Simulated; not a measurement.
# Ti3NbIn: a trial structure relaxed, part 2 of 2

Where does Ti3NbIn go from the start given, BaTiO3 type (P4/mmm, No. 123)?

DFT PBE, scalar-relativistic, plane waves, PAW. Earlier steps stand in the parts before.

## (4) The relaxation

Contents of input.yaml:

```yaml
crystal:
  lattice:
    - [4.9140501806, 0.0, 0.0]
    - [0.0, 4.9140501806, 0.0]
    - [0.0, 0.0, 4.9140501806]
  atoms:
    - { symbol: Ti, position: [0.5, 0.5, 0.0] }
    - { symbol: Ti, position: [0.5, 0.0, 0.5] }
    - { symbol: Ti, position: [0.0, 0.5, 0.5] }
    - { symbol: Nb, position: [0.0, 0.0, 0.0] }
    - { symbol: In, position: [0.5, 0.5, 0.5] }
basis:
  ecutwfc: 420
kpoints:
  mp_grid: { grid: [8, 8, 8] }
hamiltonian:
  xc: pbe
scf:
  occupations: { method: gaussian, width: 0.1 }
output:
  forces: true
  stress: true
  eigenvalues: true
  write_density: true
  write_potential: true
  elf: true
  volumetric_format: npy
relax:
  adjacent_minimum: "off"
  f_tol: 0.01
  max_steps: 80
  cell: { stress_tol: 0.05 }
```

Launch:

```bash
dft run input.yaml --threads 1 --pin off --max-ram 2560MiB --backend cpu --events-out ev --progress --plain --runs-dir out
```

The program printed:

```text
Warning: RAYON_NUM_THREADS=1 ignored (pool sized by the plan → 1); use --threads N
Engine: dft, aarch64-unknown-linux-gnu
Pseudopotentials: kind: paw
Pseudopotential: Ti, paw, valence charge 12, recommended cutoff 420 eV (normal), Ti.paw
Pseudopotential: Nb, paw, valence charge 13, recommended cutoff 420 eV (normal), Nb.paw
Pseudopotential: In, paw, valence charge 13, recommended cutoff 420 eV (normal), In.paw
Functional definition: PBE
  parameter kappa = 0.804
  parameter beta = 0.06672455060314922
  exchange = pbe_x(kappa = kappa, mu = beta*pi^2/3)
  correlation = pbe_c(beta = beta)
Crystal: 5 atoms, lattice volume = 118.664 Å³
Basis set: ecut = 420 eV, 2325 PW (Γ), exchange–correlation on 72×72×72 points (8 copies of the dense FFT grid, shifted against one another)
Bands: 38, of which v1, the nominal top of the filled ones, is band 31 counted from 1 (30 counted from 0)
Symmetry: 48 space group operations
Space group: Pm-3m (ITA 221), of the structure as read, at distance tolerance 4.9e-5 Å
k-points: 35 of 512
Non-local potential: Ti, projectors of the file, l = 0: 3, l = 1: 2, l = 2: 3, l = 3: 1
Non-local potential: Nb, projectors of the file, l = 0: 3, l = 1: 2, l = 2: 2, l = 3: 1
Non-local potential: In, projectors of the file, l = 0: 2, l = 1: 2, l = 2: 2, l = 3: 2
PAW form: soft (Blöchl's): semilocal exchange-correlation on the pseudo side does not see the compensation charge
PAW one-centre angular grid: Ti, 590 points (default); XC on 64 Gauss nodes
PAW one-centre angular grid: Nb, 590 points (default); XC on 64 Gauss nodes
PAW one-centre angular grid: In, 590 points (default); XC on 64 Gauss nodes
Initial density: superposition of atomic densities (neutral atoms: chi_scale 0, normalization atom), corrected by the library's trained network
Initial wavefunctions: pseudopotential atomic-orbital guess
Functional: x = pbe(κ = 0.804, μ = 0.2195149727645171), c = pbe(β = 0.06672455060314922)
SCF iter   1: F=—  HF=-17641.813762 eV  |F-HF|=—  |Δ(HF+E_count)|=         —  Δρ=9.98e-3  dr2=1.58e-1  ethr=1.77e-3  ⟨swp⟩=4.8  Hψ=5259  notcnv=0
preconditioner: auto → Kerker (q_TF=auto, 2.449 Å⁻¹)  [metal: Δε(μ)=0.010 eV  Ē_g=6.712 eV  σ=0.100 eV  W_gap=0.05  n_scr=26 (ndim 8)  ℏωp=18.7 eV  f_vac=0.000  D(μ)=16.08/eV (n_scr^D=250)]
SCF iter   2: F=—  HF=-17641.810300 eV  |F-HF|=—  |Δ(HF+E_count)|=   3.46e-3  Δρ=4.98e-3  dr2=2.21e-2  ethr=2.55e-4  ⟨swp⟩=1.1  Hψ=1623  notcnv=0  defer=3
SCF iter   3: F=—  HF=-17641.810906 eV  |F-HF|=—  |Δ(HF+E_count)|=   6.06e-4  Δρ=1.26e-3  dr2=2.07e-3  ethr=3.56e-5  ⟨swp⟩=1.9  Hψ=1383  notcnv=0  defer=3
SCF iter   4: F=—  HF=-17641.810846 eV  |F-HF|=—  |Δ(HF+E_count)|=   5.98e-5  Δρ=2.45e-4  dr2=1.04e-4  ethr=3.34e-6  ⟨swp⟩=2.0  Hψ=1584  notcnv=0  defer=3
SCF iter   5: F=—  HF=-17641.810834 eV  |F-HF|=—  |Δ(HF+E_count)|=   1.21e-5  Δρ=7.86e-5  dr2=6.90e-6  ethr=1.68e-7  ⟨swp⟩=2.0  Hψ=1617  notcnv=0  defer=3
SCF iter   6: F=—  HF=-17641.810700 eV  |F-HF|=—  |Δ(HF+E_count)|=   1.34e-4  Δρ=3.27e-5  dr2=1.23e-6  ethr=1.11e-8  ⟨swp⟩=2.8  Hψ=2522  notcnv=0  defer=3
SCF iter   7: F=-17641.810700 eV  HF=-17641.810700 eV  |F-HF|=3.04e-9  |Δ(HF+E_count)|=   1.36e-7  Δρ=5.60e-6  dr2=3.61e-8  ethr=1.61e-10  ⟨swp⟩=11.5  Hψ=9565  notcnv=0
SCF 1 converged in 7 iterations: F = -17641.810700 eV  dr2 = 3.61e-8
relax step   1: F+E_penalty+E_count = -17641.81069963 eV  Δ(F+E_penalty+E_count) = +0.000e0 eV  max|allowed force component| = 1.331e-28 eV/Å  Δτ_max = 0.0000 Å  P = -0.049 GPa  Ω = 118.664 Å³  (7 SCF iters, dr2 threshold 1.00e-7 eV, accepted)
Initial density: handed on by an earlier stage of this run
Initial wavefunctions: pseudopotential atomic-orbital guess (no wavefunctions were taken with the density)
iter 1 solved again at ethr=3.15e-7 eV; its pass at ethr=3.10e-3 eV (dr2=1.95e-4 eV) is discarded
SCF iter   1: F=—  HF=-17641.810836 eV  |F-HF|=—  |Δ(HF+E_count)|=         —  Δρ=5.65e-6  dr2=3.50e-8  ethr=3.15e-7  ⟨swp⟩=3.2  Hψ=8410  notcnv=0
eigensolver tolerance schedule: the retry pair's looser diagonalisation over-reported the residual by 5576.52 of it (diagonalisation noise at 1.31 of the residual, at the tolerance the schedule requests for it); recorded, not acted on — ethr = c·dr2/N_el stays at c = 1.0e-1
preconditioner: auto → Kerker (q_TF=auto, 2.449 Å⁻¹)  [metal: Δε(μ)=0.005 eV  Ē_g=6.723 eV  σ=0.100 eV  W_gap=0.03  n_scr=26 (ndim 8)  ℏωp=18.7 eV  f_vac=0.000  D(μ)=16.27/eV (n_scr^D=250)]
SCF iter   2: F=—  HF=-17641.810700 eV  |F-HF|=—  |Δ(HF+E_count)|=   1.37e-4  Δρ=3.52e-6  dr2=1.51e-8  ethr=5.65e-11  ⟨swp⟩=3.0  Hψ=2727  notcnv=0
SCF iter   3: F=—  HF=-17641.810700 eV  |F-HF|=—  |Δ(HF+E_count)|=   5.78e-9  Δρ=1.37e-6  dr2=3.57e-9  ethr=2.43e-11  ⟨swp⟩=2.0  Hψ=1567  notcnv=0
SCF iter   4: F=—  HF=-17641.810700 eV  |F-HF|=—  |Δ(HF+E_count)|=  1.42e-10  Δρ=5.89e-7  dr2=6.17e-10  ethr=5.75e-12  ⟨swp⟩=1.1  Hψ=1336  notcnv=0
iter 5 did not close the SCF: its close was put off for the readings that it lacked (scf_convergence_deferred on its scf_iter line)
SCF iter   5: F=-17641.810700 eV  HF=-17641.810700 eV  |F-HF|=2.55e-11  |Δ(HF+E_count)|=  3.64e-12  Δρ=1.59e-7  dr2=4.11e-11  ethr=1.00e-12  ⟨swp⟩=1.7  Hψ=1368  notcnv=0
SCF iter   6: F=-17641.810700 eV  HF=-17641.810700 eV  |F-HF|=7.28e-12  |Δ(HF+E_count)|=  3.64e-12  Δρ=3.69e-8  dr2=2.62e-12  ethr=1.00e-12  ⟨swp⟩=5.2  Hψ=5657  notcnv=0
SCF 2 converged in 6 iterations: F = -17641.810700 eV  dr2 = 2.62e-12
relax step   2: F+E_penalty+E_count = -17641.81069964 eV  Δ(F+E_penalty+E_count) = -9.826e-9 eV  max|allowed force component| = 4.433e-29 eV/Å  Δτ_max = 0.0000 Å  P = -0.049 GPa  Ω = 118.664 Å³  stress off target by 4.93e-2 GPa  SCF on the basis re-selected at this cell (its energy is not comparable with the rows above)  (6 SCF iters)
basis re-selected at this cell: Δ(F+E_penalty+E_count) = -9.826e-9 eV, ΔP = +0.000 GPa vs the last step (what re-selecting the basis moved, of the pressure what is left beyond the Pulay correction that the steps carried, after the strain that the cell walked since its last selection, with what the two solves' SCF thresholds leave and, on support functions, any second-order correction that the steps lacked; it is no measure of the basis error at this ecutwfc). This SCF's stress stands 4.93e-2 GPa from its target on what of the cell is left free (relax.cell.stress_tol is 5.00e-2 GPa) and its largest allowed force component is 4.43e-29 eV/Å (relax.f_tol is 1.00e-2 eV/Å): within both
SCF converged after 6 iterations
Free energy (F): -17641.810700 eV
Harris-Foulkes:  -17641.810700 eV  (|F-HF|=7.28e-12)
Internal energy: -17641.729336 eV  (E = F + TS)
E sigma→0 (E₀):  -17641.770018 eV
Entropy (-TS):   -0.081364 eV (-16.273 meV/atom)
Fermi energy:    9.979929 eV
--- Per-component energies (eV) ---
  E_band       = -800.116547
  E_kinetic    = 1439.957844
  E_local      = -5402.224868  (includes V_loc(G=0)·N_el)
  E_nonlocal   = 513.139663
  E_hartree    = 2118.071218
  E_xc         = -677.374950
  E_vxc        = -669.917513  (∫ρ·V_xc dr)
  E_paw        = -10367.394419  (= ΣΔE_a)
  E_vpaw       = -917.214429  (= ΣTr[D̂ρ^β])
  E_aug_tail   = 0.000389  (compensation charges beyond the density's cutoff)
  E_ewald      = -5265.904213
  E_smearing   = -0.081364  (= −TS)
  E_closure    = 0.000000  (closes the sum)
  Σ components = -17641.810700   (vs F -17641.810700, Δ=0.00e0)
--- Forces (eV/Å), atoms counted from 1 ---
  atom   1  Ti     0.00000000    -0.00000000     0.00000000
  atom   2  Ti     0.00000000    -0.00000000     0.00000000
  atom   3  Ti     0.00000000    -0.00000000    -0.00000000
  atom   4  Nb    -0.00000000     0.00000000     0.00000000
  atom   5  In    -0.00000000     0.00000000     0.00000000
  max |Σ_I F_I| component: 1.68e-28 eV/Å
--- Stress (GPa, compression-positive) ---
       -0.049292       0.000000       0.000000
       -0.000000      -0.049292       0.000000
        0.000000       0.000000      -0.049292
  P = ⅓ Tr σ = -0.0493 GPa (-0.493 kbar)
--- Band table (eV; the first three rows and the last of 35) ---
  k-point 0: bands = ["-47.1271", "-47.1147", "-47.1147", "-45.3481", "-23.4231", "-23.4231", "-23.4231", "-23.3709", "-23.3709", "-23.3709", "-23.3441", "-23.3441", "-23.3441", "-21.3076", "-21.3076", "-21.3076", "-4.7022", "-4.7022", "-4.4174", "-4.4174", "-4.4174", "2.5186", "7.0838", "8.5173", "8.5173", "9.1089", "9.1089", "9.1089", "9.9029", "9.9029", "9.9029", "10.5873", "10.5873", "10.5873", "11.5309", "11.5309", "12.0608", "12.0608"]
  k-point 1: bands = ["-47.1267", "-47.1150", "-47.1147", "-45.3481", "-23.4222", "-23.4214", "-23.4214", "-23.3714", "-23.3714", "-23.3710", "-23.3491", "-23.3454", "-23.3454", "-21.3081", "-21.3077", "-21.3077", "-4.7021", "-4.6783", "-4.4173", "-4.4136", "-4.4136", "2.6084", "7.0987", "8.4588", "8.5838", "9.0472", "9.0472", "9.1526", "9.7026", "9.8888", "9.8888", "10.5203", "10.6206", "10.6206", "11.4562", "11.5501", "11.9924", "12.0095"]
  k-point 2: bands = ["-47.1254", "-47.1158", "-47.1147", "-45.3481", "-23.4192", "-23.4168", "-23.4168", "-23.3731", "-23.3731", "-23.3712", "-23.3615", "-23.3483", "-23.3483", "-21.3093", "-21.3080", "-21.3080", "-4.7018", "-4.6206", "-4.4170", "-4.4044", "-4.4044", "2.8572", "6.9879", "8.3486", "8.7624", "8.9003", "8.9003", "9.2788", "9.4836", "9.8925", "9.8925", "10.3387", "10.6968", "10.6968", "11.2207", "11.6039", "11.6253", "11.7648"]
  k-point 34: bands = ["-47.1174", "-47.1174", "-47.1174", "-45.3481", "-23.4772", "-23.4115", "-23.4115", "-23.4115", "-23.3781", "-23.3781", "-23.3456", "-23.3456", "-23.3456", "-21.3084", "-21.3084", "-21.3084", "-4.4452", "-4.4452", "-4.3654", "-4.3654", "-4.3654", "5.0804", "6.8350", "6.8350", "6.8350", "8.4226", "9.6864", "9.6864", "9.6864", "10.2884", "10.2884", "10.2884", "10.4182", "10.4182", "10.5092", "10.5092", "10.5092", "11.8193"]
--- Relaxed structure (1 steps of the walk, 1 accepted, 1 SCFs on fresh bases) ---
  F+E_penalty+E_count = -17641.81069964 eV   max|allowed force component| = 4.433e-29 eV/Å   (the final SCF, on the basis selected at the relaxed cell)
  cell:  # Å, volume = 118.6639 Å³
    - [4.9140501806, 0.0, 0.0]
    - [0.0, 4.9140501806, 0.0]
    - [0.0, 0.0, 4.9140501806]
  atoms:
    - { symbol: Ti, position: [0.5, 0.5, 0.0] }
    - { symbol: Ti, position: [0.5, 0.0, 0.5] }
    - { symbol: Ti, position: [0.0, 0.5, 0.5] }
    - { symbol: Nb, position: [0.0, 0.0, 0.0] }
    - { symbol: In, position: [0.5, 0.5, 0.5] }
```

Run time: 26 s. Hardware: 1 thread of Arm Neoverse V1, shared host; peak memory 0.45 GiB.

Relaxation path:

```csv
step,E - E(step 1) (eV/cell),largest force component (eV/Å),pressure (GPa),volume (Å³)
1,0.0000,0.0000,-0.05,118.66
2,0.0000,0.0000,-0.05,118.66
```

Step 1 is the start. Step 2 repeats the geometry before it on a plane-wave basis chosen anew for that cell, so its energy need not be comparable with the rows above.

|  | before | after | change |
| --- | --- | --- | --- |
| a (Å) | 4.914 | 4.914 | 0.0 % |
| b (Å) | 4.914 | 4.914 | 0.0 % |
| c (Å) | 4.914 | 4.914 | 0.0 % |
| volume (Å³/atom) | 23.73 | 23.73 | 0.0 % |
| shortest distance (Å) | 2.457 | 2.457 | 0.0 % |
| space group (0.01 Å) | Pm-3m | Pm-3m | same |

Forces and stress were held to the start's 48 operations: a distortion of lower symmetry was not tested.

Density in a lattice plane of the grid's cell (edges 4.91 and 4.91 Å, at 0.500 of the third edge), which holds Ti and In.

Values in e/Å³, 12 rows by 12 columns:
```
 0.07  0.08  0.09  0.12  0.53  3.73  6.79  3.73  0.53  0.12  0.09  0.08
 0.08  0.09  0.09  0.12  0.21  0.62  1.13  0.62  0.21  0.12  0.09  0.09
 0.14  0.12  0.12  0.15  0.22  0.35  0.44  0.35  0.22  0.15  0.12  0.12
 1.04  0.53  0.21  0.22  0.38  0.85  1.28  0.85  0.38  0.22  0.21  0.53
 6.71  3.73  0.62  0.35  0.85  3.52  6.25  3.52  0.85  0.35  0.62  3.73
10.00  6.79  1.13  0.44  1.28  6.25 11.45  6.25  1.28  0.44  1.13  6.79
 6.71  3.73  0.62  0.35  0.85  3.52  6.25  3.52  0.85  0.35  0.62  3.73
 1.04  0.53  0.21  0.22  0.38  0.85  1.28  0.85  0.38  0.22  0.21  0.53
 0.14  0.12  0.12  0.15  0.22  0.35  0.44  0.35  0.22  0.15  0.12  0.12
 0.08  0.09  0.09  0.12  0.21  0.62  1.13  0.62  0.21  0.12  0.09  0.09
 0.07  0.08  0.09  0.12  0.53  3.73  6.79  3.73  0.53  0.12  0.09  0.08
 0.07  0.07  0.08  0.14  1.04  6.71 10.00  6.71  1.04  0.14  0.08  0.07
```
Columns run along the first of these edges and rows up along the second, over one cell in 12 and 12 even steps from the bottom left corner. Atoms in the plane (fractional): Ti at (0.50, 0.00), Ti at (0.00, 0.50), In at (0.50, 0.50).

ELF in the same plane.

Ten even steps from '0' (0.00) to '9' (0.65):
```
777642114885358841124677
666653112589998521135666
555554211257875211245555
223445432223332223454432
111235665544444556653211
221124666544444566642112
774213554443334445531247
999632444321112344423699
359953444210001244435995
028963444200000244436982
359953444210001244435995
999632444321112344423699
774213554443334445531247
221124666544444566642112
111235665544444556653211
223445432223332223454432
555554211257875211245555
666653112589998521135666
777642114885358841124677
777642125972027952124677
```
Columns run along the first of these edges and rows up along the second, over one cell in 24 and 20 even steps from the bottom left corner. Atoms in the plane (fractional): Ti at (0.50, 0.00), Ti at (0.00, 0.50), In at (0.50, 0.50).

Both are smooth fields of the valence electrons: close to the nuclei they are not physical.

The highest ELF values outside the cores: 0.58 between the atoms, 1.9 Å from In.

## (5) Changed: occupations.method cold, occupations.width 0.3, chi_scale 0.3

Edit input.yaml of step 4 so:

```diff
@@ -18,11 +18,8 @@
 scf:
-  occupations: { method: gaussian, width: 0.1 }
+  occupations: { method: cold, width: 0.3 }
+  initial_density: { chi_scale: 0.3 }
 output:
   forces: true
+  eigenvalues: true
   stress: true
-  eigenvalues: true
-  write_density: true
-  write_potential: true
-  elf: true
-  volumetric_format: npy
 relax:
```

Launch:

```bash
dft run input.yaml --threads 1 --pin off --max-ram 2560MiB --backend cpu --events-out ev --progress --plain --runs-dir out
```

The program printed, shortened:

```text
Warning: RAYON_NUM_THREADS=1 ignored (pool sized by the plan → 1); use --threads N
[...]
[... 5 set-up lines as earlier in the session ...]
[...]
Crystal: 5 atoms, lattice volume = 118.664 Å³
Basis set: ecut = 420 eV, 2325 PW (Γ), exchange–correlation on 72×72×72 points (8 copies of the dense FFT grid, shifted against one another)
Bands: 38, of which v1, the nominal top of the filled ones, is band 31 counted from 1 (30 counted from 0)
[... 2 set-up lines as earlier in the session ...]
k-points: 35 of 512
[...]
        0.027931      -0.000000      -0.000000
       -0.000000       0.027931      -0.000000
       -0.000000      -0.000000       0.027931
  P = ⅓ Tr σ = 0.0279 GPa (0.279 kbar)
--- Band table (eV; the first three rows and the last of 35) ---
[...]
--- Relaxed structure (2 steps of the walk, 2 accepted, 1 SCFs on fresh bases) ---
  F+E_penalty+E_count = -17641.77521542 eV   max|allowed force component| = 3.321e-29 eV/Å   (the final SCF, on the basis selected at the relaxed cell)
  cell:  # Å, volume = 118.4462 Å³
    - [4.911043166530363, -1.6049416203226965e-35, -3.209883240645393e-35]
    - [-1.6049416203226965e-35, 4.911043166530363, -8.024708101613482e-36]
    - [-4.012354050806741e-35, -8.024708101613482e-36, 4.911043166530363]
  atoms:
    - { symbol: Ti, position: [0.5, 0.5, -2.551582899635778e-38] }
    - { symbol: Ti, position: [0.5, -4.739565236073454e-37, 0.5] }
    - { symbol: Ti, position: [2.2453929516794807e-37, 0.5, 0.5] }
    - { symbol: Nb, position: [-1.6636320505625267e-36, 8.090112531157687e-37, 2.5515828996357776e-38] }
    - { symbol: In, position: [0.5, 0.5, 0.5] }
```

Run time: 37 s. Hardware: 1 thread of Arm Neoverse V1, shared host; peak memory 0.43 GiB.

| run | ending | energy change | pressure (GPa) | gap (eV) | force (eV/Å) | cycles | time |
| --- | --- | --- | --- | --- | --- | --- | --- |
| step 4 | converged | 0 | 0.0 | 0.00 | 0.00 | - | 26 s |
| variant | converged | +0.8 meV/atom (σ→0) | 0.0 | 0.00 | 0.00 | 22 | 37 s |

Changing the smearing and start moves the energy by +0.8 meV/atom (σ→0 values), and the final volume goes from 118.66 to 118.45 Å³.

## (6) Results

This closing draws on all 2 parts. Changes of volume or cell count from the first structure of part 1.

Formation energies count from the elements, computed with the same settings in runs not shown here.

| quantity | value |
| --- | --- |
| cell | a = 4.914 Å, b = 4.914 Å, c = 4.914 Å, α = 90.00°, β = 90.00°, γ = 90.00° |
| space group | Pm-3m (No. 221) |
| volume | 23.73 Å³/atom |
| gap on the mesh | none (metal) |
| formation energy from the elements | +1.472 eV/atom |

**Reading.** The structure ended in another space group than at the start: P4/mmm to Pm-3m. The formation energy of +1.47 eV/atom is positive, so the elements lie lower than this structure; another structure of the compound can lie lower.
